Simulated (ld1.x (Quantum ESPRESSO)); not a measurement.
# A PAW potential for Cu, from input to tests

Do these settings give a usable potential? It is generated, then checked for transferability, scattering, ghosts and hardness.

Method: ld1.x (Quantum ESPRESSO) 7.5, LDA (PW92), scalar-relativistic.

## 1. Starting point

Typed settings, in words:

```
element                 : copper (Cu, Z = 29)
type                    : PAW
frozen core             : [Ar]
valence charge          : 11
reference configuration : 3d10 4s1 4p0
partial waves           : 4s (bound): rcut 1.65, rcutus 2.20 bohr; 4s channel at 5 Ry: rcut 1.65, rcutus 2.20 bohr; 4p (bound, empty): rcut 2.10, rcutus 2.70 bohr; 4p channel at 2.15 Ry: rcut 2.10, rcutus 2.70 bohr; 3d (bound): rcut 1.40, rcutus 1.50 bohr; 3d channel at 1.95 Ry: rcut 1.40, rcutus 1.50 bohr
local potential         : all-electron potential smoothed inside 3.06 bohr (lloc = -2)
core correction         : Bessel-smoothed model core inside 1.35 bohr
augmentation charge     : BESSEL, radius 1.40 bohr
```

An earlier all-electron run gives the scale for the radii.

All-electron outer shells of the reference configuration (LDA (PW92), scalar-relativistic, ld1.x):

```
shell  level (eV)  outermost node (bohr)  outermost maximum (bohr)
   3s     -114.15                   0.29                      0.61
   3p      -72.03                   0.26                      0.62
   3d       -5.32                      –                      0.60
   4s       -4.86                   0.89                      2.24
   4p       -0.78                   0.98                      3.52
```

## 2. Generating the potential

File Cu.in:

```
 &input
   title='Cu', zed=29., rel=1, dft='PW', iswitch=3,
   config='[Ar] 3d10 4s1 4p0',
   nld=3, rlderiv=3.30, eminld=-2.0, emaxld=5.0, deld=0.02
 /
 &inputp
   pseudotype=3, lpaw=.true., tm=.true., lloc=-2, rcloc=3.06,
   nlcc=.true., new_core_ps=.true., rcore=1.35,
   which_augfun='BESSEL', rmatch_augfun=1.40,
   file_pseudopw='Cu.UPF', file_wfcaegen='ae.wfc', file_wfcncgen='nc.wfc', file_beta='beta', file_chi='chi', file_wfcusgen='us.wfc'
 /
6
4S  1  0   1.00   0.00  1.65  2.20  0.0
4S  1  0   0.00   5.00  1.65  2.20  0.0
4P  2  1   0.00   0.00  2.10  2.70  0.0
4P  2  1   0.00   2.15  2.10  2.70  0.0
3D  3  2  10.00   0.00  1.40  1.50  0.0
3D  3  2   0.00   1.95  1.40  1.50  0.0
 &test
   configts(1)='3d10 4s1 4p0'
 /
```

On the command line:

```
$ ld1.x < Cu.in > Cu.out
```

Output in Cu.out (without the banner and most projector matrices):

```text
     Program LD1 v.7.5
     --------------------------- All-electron run ----------------------------

     Cu
     scalar relativistic calculation

     atomic number is 29.00
     dft =PW   lsd =0 sic =0 latt =0  beta=0.20 tr2=1.0E-14
     Exchange-correlation= PW
                           (   1   4   0   0   0   0   0)
     mesh =1199 r(mesh) = 100.25372 a.u. xmin = -7.00 dx = 0.01250
     1 Ry =  13.60569312 eV, c = 137.03599908

     n l     nl                  e(Ry)          e(Ha)          e(eV)
     1 0     1S 1( 2.00)      -649.2397      -324.6199     -8833.3565
     2 0     2S 1( 2.00)       -77.9374       -38.9687     -1060.3921
     2 1     2P 1( 6.00)       -67.3560       -33.6780      -916.4252
     3 0     3S 1( 2.00)        -8.3899        -4.1949      -114.1499
     3 1     3P 1( 6.00)        -5.2942        -2.6471       -72.0317
     3 2     3D 1(10.00)        -0.3913        -0.1957        -5.3240
     4 0     4S 1( 1.00)        -0.3571        -0.1785        -4.8581
     4 1     4P 1( 0.00)        -0.0574        -0.0287        -0.7816

     final scf error:  2.2E-16 reached in  23 iterations

     Etot =   -3304.526658 Ry,   -1652.263329 Ha,  -44960.375630 eV

     Ekin =    3352.277485 Ry,    1676.138742 Ha,   45610.058723 eV
     Encl =   -7962.292048 Ry,   -3981.146024 Ha, -108332.502157 eV
     Eh   =    1435.291357 Ry,     717.645679 Ha,   19528.133752 eV
     Exc  =    -129.803453 Ry,     -64.901727 Ha,   -1766.065949 eV

     normalization and overlap integrals

     s(1S/1S) =  1.000000  <r> =   0.0522  <r2> =    0.0037  r(max) =   0.0341
     s(2S/2S) =  1.000000  <r> =   0.2357  <r2> =    0.0655  r(max) =   0.1960
     s(2P/2P) =  1.000000  <r> =   0.2066  <r2> =    0.0524  r(max) =   0.1585
     s(3S/3S) =  1.000000  <r> =   0.7133  <r2> =    0.5890  r(max) =   0.6112
     s(3P/3P) =  1.000000  <r> =   0.7502  <r2> =    0.6671  r(max) =   0.6189
     s(3D/3D) =  1.000000  <r> =   1.0469  <r2> =    1.5705  r(max) =   0.5961
     s(4S/4S) =  1.000000  <r> =   2.8944  <r2> =    9.8876  r(max) =   2.2428
     s(4P/4P) =  1.000000  <r> =   4.8673  <r2> =   29.4081  r(max) =   3.5173

     ------------------------ End of All-electron run ------------------------

     --------------------- Generating PAW atomic setup --------------------

      Generating local potential from pseudized AE potential:
      Matching radius rcloc =   3.0600
      Enforcing V''(0)=0 (lloc=-2)

      Local pseudo, rcloc= 3.027 Estimated cut-off energy=     3.41 Ry

      Computing core charge for nlcc:

       r > 1.36 : true rho core
      Core charge pseudized with two Bessel functions
      Integrated core pseudo-charge :   5.65
      Wfc-us  4S rcutus= 2.187  Estimated cut-off energy=     9.21 Ry
      Wfc-us  4S rcutus= 2.187  Estimated cut-off energy=    21.60 Ry
      Wfc-us  4P rcutus= 2.672  Estimated cut-off energy=    10.18 Ry
      Wfc-us  4P rcutus= 2.672  Estimated cut-off energy=    17.28 Ry
      Wfc-us  3D rcutus= 1.503  Estimated cut-off energy=    51.39 Ry
      Wfc-us  3D rcutus= 1.503  Estimated cut-off energy=    93.34 Ry

     Required augmentation: BESSEL   radius:    1.400000
     Suggested rho cutoff for augmentation:  49.78 Ry

     Estimated PAW energy = -207.766162 Ryd

     The PAW screened D coefficients
     0.08606     0.11879     0.00000     0.00000     0.00000     0.00000
     0.11879     0.38754     0.00000     0.00000     0.00000     0.00000
     0.00000     0.00000    -0.00707    -0.02507     0.00000     0.00000
     0.00000     0.00000    -0.02507    -0.07927     0.00000     0.00000
     0.00000     0.00000     0.00000     0.00000    -3.28887    -3.22609
     0.00000     0.00000     0.00000     0.00000    -3.22609    -8.86420

     The PAW descreened D coefficients (US)
    -0.28285    -0.17519     0.00000     0.00000     0.00000     0.00000
    -0.17519     0.20671     0.00000     0.00000     0.00000     0.00000
     0.00000     0.00000    -0.14099    -0.27975     0.00000     0.00000
     0.00000     0.00000    -0.27975    -0.58911     0.00000     0.00000
     0.00000     0.00000     0.00000     0.00000    -3.76383    -3.89077
     0.00000     0.00000     0.00000     0.00000    -3.89077    -9.49601

     ------------------- End of pseudopotential generation -------------------

     [... the all-electron block is printed once more ...]


     Computing logarithmic derivative in   3.28371
     Computing logarithmic derivative in   3.28371
     Computing the partial wave expansion
     R is outside the sphere for l=    0 j= 0.00
     R is outside the sphere for l=    0 j= 0.00
     R is outside the sphere for l=    1 j= 0.00
     R is outside the sphere for l=    1 j= 0.00
     R is outside the sphere for l=    2 j= 0.00
     R is outside the sphere for l=    2 j= 0.00

     ---------------------- Testing the pseudopotential ----------------------

     Cu
     scalar relativistic calculation

     atomic number is 29.00   valence charge is 11.00
     dft = SLA  PW   NOGX NOGC   lsd =0 sic =0 latt =0  beta=0.20 tr2=1.0E-14
     mesh =1199 r(mesh) = 100.25372 xmin = -7.00 dx = 0.01250

     n l     nl             e AE (Ry)        e PS (Ry)    De AE-PS (Ry)
     3 2     3D   1(10.00)       -0.39130       -0.39135        0.00004
     1 0     4S   1( 1.00)       -0.35707       -0.35709        0.00002
     2 1     4P   1( 0.00)       -0.05745       -0.05748        0.00003

     eps = 1.5E-15  iter =  6

     Etot =   -3304.526658 Ry,   -1652.263329 Ha,  -44960.375630 eV
     Etotps =  -207.766168 Ry,    -103.883084 Ha,   -2826.802730 eV

     Ekin =     188.040272 Ry,      94.020136 Ha,    2558.418240 eV
     Encl =    -366.578909 Ry,    -183.289454 Ha,   -4987.560139 eV
     Ehrt =     100.575869 Ry,      50.287934 Ha,    1368.404406 eV
     Ecxc =    -129.803401 Ry,     -64.901700 Ha,   -1766.065237 eV
     (Ecc =      -8.596642 Ry,      -4.298321 Ha,    -116.963275 eV)

     ---------------------- End of pseudopotential test ----------------------
```

It took 1.7 s on 1 thread of Neoverse-V2, shared host. (Generation and the later configuration tests together.)

Partial waves on a coarse radial grid (AE all-electron, PS pseudo):

| r (bohr) | 4s AE | 4s PS | 3d AE | 3d PS |
| --- | --- | --- | --- | --- |
| 0.135 | 0.1455 | 0.0496 | 0.1925 | 0.0065 |
| 0.270 | 0.0204 | 0.0992 | 0.5874 | 0.0481 |
| 0.405 | -0.1921 | 0.1490 | 0.8568 | 0.1436 |
| 0.540 | -0.2571 | 0.1988 | 0.9618 | 0.2862 |
| 0.675 | -0.1987 | 0.2484 | 0.9596 | 0.4466 |
| 0.810 | -0.0798 | 0.2976 | 0.9045 | 0.5858 |
| 0.945 | 0.0559 | 0.3458 | 0.8291 | 0.6721 |
| 1.080 | 0.1855 | 0.3927 | 0.7497 | 0.6939 |
| 1.215 | 0.2991 | 0.4374 | 0.6736 | 0.6624 |
| 1.350 | 0.3933 | 0.4791 | 0.6036 | 0.6032 |
| 1.485 | 0.4685 | 0.5172 | 0.5407 | 0.5407 |
| 1.620 | 0.5262 | 0.5506 | 0.4846 | 0.4846 |
| 1.755 | 0.5685 | 0.5787 | 0.4349 | 0.4349 |
| 1.890 | 0.5976 | 0.6008 | 0.3909 | 0.3909 |
| 2.025 | 0.6157 | 0.6162 | 0.3518 | 0.3518 |
| 2.160 | 0.6247 | 0.6247 | 0.3172 | 0.3172 |
| 2.295 | 0.6262 | 0.6262 | 0.2864 | 0.2864 |
| 2.430 | 0.6215 | 0.6215 | 0.2589 | 0.2589 |
| 2.565 | 0.6120 | 0.6120 | 0.2343 | 0.2343 |
| 2.700 | 0.5986 | 0.5986 | 0.2124 | 0.2124 |
| 2.835 | 0.5822 | 0.5822 | 0.1927 | 0.1927 |
| 2.970 | 0.5635 | 0.5635 | 0.1749 | 0.1749 |
| 3.105 | 0.5432 | 0.5432 | 0.1590 | 0.1590 |
| 3.240 | 0.5216 | 0.5216 | 0.1446 | 0.1446 |
| 3.375 | 0.4993 | 0.4993 | 0.1316 | 0.1316 |
| 3.510 | 0.4766 | 0.4766 | 0.1198 | 0.1198 |

## 3. Testing the new file in other configurations

File Cu.test.in:

```
 &input
   title='Cu', zed=29., rel=1, dft='PW', iswitch=2,
   config='[Ar] 3d10 4s1 4p0'
 /
 &test
   file_pseudo='Cu.UPF', nconf=10,
   configts(1)='3d10 4s1 4p0',
   configts(2)='3d10 4s0 4p0',
   configts(3)='3d9 4s0 4p0',
   configts(4)='3d8 4s0 4p0',
   configts(5)='3d9 4s2 4p0',
   configts(6)='3d10 4s0 4p1',
   configts(7)='3d10 4s0.5 4p0',
   configts(8)='3d9 4s1 4p1',
   configts(9)='3d10 4s1 4p0', lsdts(9)=1,
   configts(10)='3d9 4s0 4p0', lsdts(10)=1
 /
```

On the command line:

```
$ ld1.x < Cu.test.in > Cu.test.out
```

Cu.test.out, the pseudopotential blocks, each with the warnings that came before it:

```text
     ---------------------- Testing the pseudopotential ----------------------

     Cu
     scalar relativistic calculation

     atomic number is 29.00   valence charge is 11.00
     dft =SLA  PW   NOGX NOGC   lsd =0 sic =0 latt =0  beta=0.20 tr2=1.0E-14
     mesh =1199 r(mesh) = 100.25372 xmin = -7.00 dx = 0.01250

     n l     nl             e AE (Ry)        e PS (Ry)    De AE-PS (Ry)
     3 2     3D   1(10.00)       -0.39130       -0.39135        0.00004
     1 0     4S   1( 1.00)       -0.35707       -0.35709        0.00002
     2 1     4P   1( 0.00)       -0.05745       -0.05748        0.00003

     eps = 1.5E-15  iter =  6

     Etot =   -3304.526658 Ry,   -1652.263329 Ha,  -44960.375630 eV
     Etotps =  -207.766168 Ry,    -103.883084 Ha,   -2826.802730 eV

     Ekin =     188.040272 Ry,      94.020136 Ha,    2558.418240 eV
     Encl =    -366.578909 Ry,    -183.289454 Ha,   -4987.560139 eV
     Ehrt =     100.575869 Ry,      50.287934 Ha,    1368.404406 eV
     Ecxc =    -129.803401 Ry,     -64.901700 Ha,   -1766.065237 eV
     (Ecc =      -8.596642 Ry,      -4.298321 Ha,    -116.963275 eV)

     ---------------------- End of pseudopotential test ----------------------

     ---------------------- Testing the pseudopotential ----------------------

     Cu
     [...]
     n l     nl             e AE (Ry)        e PS (Ry)    De AE-PS (Ry)
     3 2     3D   1(10.00)       -1.02948       -1.02832       -0.00117
     1 0     4S   1( 0.00)       -0.89312       -0.89443        0.00131
     2 1     4P   1( 0.00)       -0.48709       -0.48800        0.00091

     eps = 3.0E-16  iter =  9

     Etot =   -3303.907250 Ry,   -1651.953625 Ha,  -44951.948146 eV
     Etotps =  -207.146100 Ry,    -103.573050 Ha,   -2818.366274 eV
     dEtot_ae =       0.619409 Ry
     dEtot_ps =       0.620068 Ry,   Delta E=      -0.000659 Ry

     [...]
     ---------------------- End of pseudopotential test ----------------------

     Warning: n=3, l=2 expected 0 nodes, found 1
     ---------------------- Testing the pseudopotential ----------------------

     Cu
     [...]
     n l     nl             e AE (Ry)        e PS (Ry)    De AE-PS (Ry)
     3 2     3D   1( 9.00)       -2.20390       -2.21555        0.01165  !
     1 0     4S   1( 0.00)       -1.65698       -1.65733        0.00035
     2 1     4P   1( 0.00)       -1.13058       -1.13088        0.00029

     eps = 6.5E-15  iter = 29

     Etot =   -3302.313118 Ry,   -1651.156559 Ha,  -44930.258882 eV
     Etotps =  -205.548723 Ry,    -102.774362 Ha,   -2796.632850 eV
     dEtot_ae =       2.213540 Ry
     dEtot_ps =       2.217445 Ry,   Delta E=      -0.003905 Ry

     [...]
     ---------------------- End of pseudopotential test ----------------------

     BEWARE! Errors in PS-KS equations
     Warning: n=1, l=0 expected 0 nodes, found 3
     Warning: n=2, l=1 expected 0 nodes, found 3
     ---------------------- Testing the pseudopotential ----------------------

     Cu
     [...]
     n l     nl             e AE (Ry)        e PS (Ry)    De AE-PS (Ry)
     3 2     3D   1( 8.00)       -3.61999       -3.61999        0.00000
     1 0     4S   1( 0.00)       -2.54454       -2.54454        0.00000
     2 1     4P   1( 0.00)       -1.91174       -1.91174        0.00000

     eps = 5.1E-30  iter =  3

     Etot =   -3299.419527 Ry,   -1649.709763 Ha,  -44890.889567 eV
     Etotps =  -134.164153 Ry,     -67.082076 Ha,   -1825.396292 eV
     dEtot_ae =       5.107131 Ry
     dEtot_ps =      73.602016 Ry,   Delta E=     -68.494884 Ry

     [...]
     ---------------------- End of pseudopotential test ----------------------

     ---------------------- Testing the pseudopotential ----------------------

     Cu
     [...]
     n l     nl             e AE (Ry)        e PS (Ry)    De AE-PS (Ry)
     3 2     3D   1( 9.00)       -0.71983       -0.73004        0.01021  !
     1 0     4S   1( 2.00)       -0.44402       -0.44297       -0.00105
     2 1     4P   1( 0.00)       -0.09445       -0.09407       -0.00037

     eps = 2.1E-15  iter = 17

     Etot =   -3304.378870 Ry,   -1652.189435 Ha,  -44958.364869 eV
     Etotps =  -207.613847 Ry,    -103.806924 Ha,   -2824.730296 eV
     dEtot_ae =       0.147788 Ry
     dEtot_ps =       0.152321 Ry,   Delta E=      -0.004533 Ry

     [...]
     ---------------------- End of pseudopotential test ----------------------

     ---------------------- Testing the pseudopotential ----------------------

     Cu
     [...]
     n l     nl             e AE (Ry)        e PS (Ry)    De AE-PS (Ry)
     3 2     3D   1(10.00)       -0.54434       -0.54371       -0.00063
     1 0     4S   1( 0.00)       -0.46407       -0.46456        0.00049
     2 1     4P   1( 1.00)       -0.13615       -0.13628        0.00013

     eps = 8.7E-15  iter =  8

     Etot =   -3304.213952 Ry,   -1652.106976 Ha,  -44956.121042 eV
     Etotps =  -207.453234 Ry,    -103.726617 Ha,   -2822.545039 eV
     dEtot_ae =       0.312706 Ry
     dEtot_ps =       0.312934 Ry,   Delta E=      -0.000228 Ry

     [...]
     ---------------------- End of pseudopotential test ----------------------

     ---------------------- Testing the pseudopotential ----------------------

     Cu
     [...]
     n l     nl             e AE (Ry)        e PS (Ry)    De AE-PS (Ry)
     3 2     3D   1(10.00)       -0.69561       -0.69515       -0.00046
     1 0     4S   1( 0.50)       -0.61662       -0.61718        0.00056
     2 1     4P   1( 0.00)       -0.26077       -0.26107        0.00030

     eps = 1.9E-16  iter =  9

     Etot =   -3304.284200 Ry,   -1652.142100 Ha,  -44957.076812 eV
     Etotps =  -207.523544 Ry,    -103.761772 Ha,   -2823.501655 eV
     dEtot_ae =       0.242459 Ry
     dEtot_ps =       0.242624 Ry,   Delta E=      -0.000166 Ry

     [...]
     ---------------------- End of pseudopotential test ----------------------

     ---------------------- Testing the pseudopotential ----------------------

     Cu
     [...]
     n l     nl             e AE (Ry)        e PS (Ry)    De AE-PS (Ry)
     3 2     3D   1( 9.00)       -0.86995       -0.88028        0.01033  !
     1 0     4S   1( 1.00)       -0.54185       -0.54122       -0.00064
     2 1     4P   1( 1.00)       -0.16592       -0.16569       -0.00022

     eps = 4.9E-15  iter = 17

     Etot =   -3304.016513 Ry,   -1652.008256 Ha,  -44953.434749 eV
     Etotps =  -207.251997 Ry,    -103.625999 Ha,   -2819.807075 eV
     dEtot_ae =       0.510145 Ry
     dEtot_ps =       0.514171 Ry,   Delta E=      -0.004026 Ry

     [...]
     ---------------------- End of pseudopotential test ----------------------

     ---------------------- Testing the pseudopotential ----------------------

     Cu
     [...]
     n l     nl             e AE (Ry)        e PS (Ry)    De AE-PS (Ry)
     3 2     3D   1( 5.00)       -0.39214       -0.39226        0.00012
     1 0     4S   1( 1.00)       -0.38067       -0.38068        0.00000
     2 1     4P   1( 0.00)       -0.07233       -0.07236        0.00003
     3 2     3D   2( 5.00)       -0.38084       -0.38083       -0.00001
     1 0     4S   2( 0.00)       -0.32150       -0.32160        0.00010
     2 1     4P   2( 0.00)       -0.03463       -0.03472        0.00009

     eps = 8.2E-15  iter = 12

     Etot =   -3304.541259 Ry,   -1652.270630 Ha,  -44960.574283 eV
     Etotps =  -207.780745 Ry,    -103.890373 Ha,   -2827.001056 eV
     dEtot_ae =      -0.014601 Ry
     dEtot_ps =      -0.014577 Ry,   Delta E=      -0.000024 Ry

     [...]
     ---------------------- End of pseudopotential test ----------------------

     ---------------------- Testing the pseudopotential ----------------------

     Cu
     [...]
     n l     nl             e AE (Ry)        e PS (Ry)    De AE-PS (Ry)
     3 2     3D   1( 5.00)       -2.23878       -2.25026        0.01148  !
     1 0     4S   1( 0.00)       -1.66664       -1.66709        0.00045
     2 1     4P   1( 0.00)       -1.13698       -1.13738        0.00040
     3 2     3D   2( 4.00)       -2.16534       -2.17699        0.01164  !
     1 0     4S   2( 0.00)       -1.64639       -1.64665        0.00026
     2 1     4P   2( 0.00)       -1.12356       -1.12375        0.00020

     eps = 1.1E-15  iter = 30

     Etot =   -3302.331479 Ry,   -1651.165739 Ha,  -44930.508689 eV
     Etotps =  -205.567041 Ry,    -102.783521 Ha,   -2796.882079 eV
     dEtot_ae =       2.195180 Ry
     dEtot_ps =       2.199127 Ry,   Delta E=      -0.003948 Ry

     [...]
     ---------------------- End of pseudopotential test ----------------------
```

1 test gave no usable energy difference (3d8 4s0 4p0).

Excitation and ionisation energies from 3d10 4s1 4p0, with the error of the potential. Spin-polarised rows fill open shells by Hund's rule and count from the unpolarised reference. A star marks tests that logged a warning.

| valence configuration | charge | ΔE all-electron (eV) | error AE − PS (meV) |
| --- | --- | --- | --- |
| 3d10 4s0 4p0 | +1 | 8.427 | -9.0 |
| 3d9 4s0 4p0 * | +2 | 30.117 | -53 |
| 3d9 4s2 4p0 | 0 | 2.011 | -62 |
| 3d10 4s0 4p1 | 0 | 4.255 | -3.1 |
| 3d10 4s0.5 4p0 | +0.5 | 3.299 | -2.3 |
| 3d9 4s1 4p1 | 0 | 6.941 | -55 |
| 3d10 4s1 4p0 (spin-polarised) | 0 | -0.199 | -0.3 |
| 3d9 4s0 4p0 (spin-polarised) | +2 | 29.867 | -54 |

## 4. Scattering by logarithmic derivatives

Taken from the files of the generation run. The phase is arctan(r·u′/u) with u = r·R, unwrapped, with energies in Ry. A pole is an energy at which the radial function vanishes at the test radius. The pseudo phase is shifted by a multiple of π to meet the all-electron one at the reference energy. Levels narrower than the energy grid can be missing from the poles. Left out: s, where the overlap operator is not positive , so their phases aren't trusted. The last column is the largest difference on the grid between −1 and +1 Ry.

```tsv
channel	radius (bohr)	reference (Ry)	poles AE	poles PS	window around the reference with phases within 0.05 rad (Ry)	largest difference near zero (rad)
p	3.28	-0.06	1.01	1.01	the whole range	0.000
d	3.28	-0.39	-0.36, 2.44	-0.36, 2.44	below 4.0	0.011
```

Phases (rad) along the scan:

| E (Ry) | d AE | d PS | p AE | p PS |
| --- | --- | --- | --- | --- |
| -2.00 | 1.367 | 1.367 | 1.341 | 1.341 |
| -1.52 | 1.340 | 1.340 | 1.301 | 1.300 |
| -1.04 | 1.297 | 1.297 | 1.229 | 1.229 |
| -0.56 | 1.159 | 1.160 | 1.059 | 1.059 |
| -0.08 | -1.901 | -1.899 | 0.226 | 0.225 |
| 0.40 | -2.148 | -2.144 | -1.246 | -1.246 |
| 0.88 | -3.058 | -3.047 | -1.531 | -1.531 |
| 1.36 | -4.274 | -4.272 | -1.653 | -1.653 |
| 1.84 | -4.571 | -4.571 | -1.761 | -1.761 |
| 2.32 | -4.691 | -4.691 | -1.941 | -1.941 |
| 2.80 | -4.772 | -4.771 | -2.586 | -2.590 |
| 3.28 | -4.855 | -4.850 | -4.085 | -4.093 |
| 3.76 | -4.991 | -4.968 | -4.459 | -4.464 |
| 4.24 | -5.438 | -5.284 | -4.581 | -4.586 |
| 4.72 | -7.124 | -6.726 | -4.645 | -4.651 |

## 5. Plane-wave convergence, by spherical Bessel functions

A separate test, outside the generator: the pseudo-atom's Hamiltonian at the reference potential is diagonalised in spherical Bessel functions j_l(qr) that vanish at 20 bohr, with q² up to the cutoff.

No cutoffs are read. The overlap operator is not positive in s (lowest eigenvalue -1.708), so the test is not defined there. The ghost test is not conclusive.

## 6. What came out

| quantity | value |
| --- | --- |
| cutoffs | not determined |
| bound ghosts | not determined |
| largest test error (AE − PS), unpolarised tests | -62 meV, for 3d9 4s2 4p0 (1 test unsolved) |
| largest phase difference near zero energy, channels read | 0.011 rad |
| lowest eigenvalue of the overlap (Bessel basis) | -1.708 (s) |

**Reading.** The overlap operator is not positive definite in s, so a plane-wave run would break down once the basis is large enough. The worst unpolarised test, 3d9 4s2 4p0, is off by 62 meV on 2.0 eV; by total energies transferability rates as fair where solved. Of the tests 1 gave no usable energy difference, which is a warning in itself. No cutoffs are read. Ghosts could not be judged. Near zero energy the phases of the channels with partial waves that could be evaluated agree within 0.011 rad. All of this concerns the isolated atom, not yet a solid.
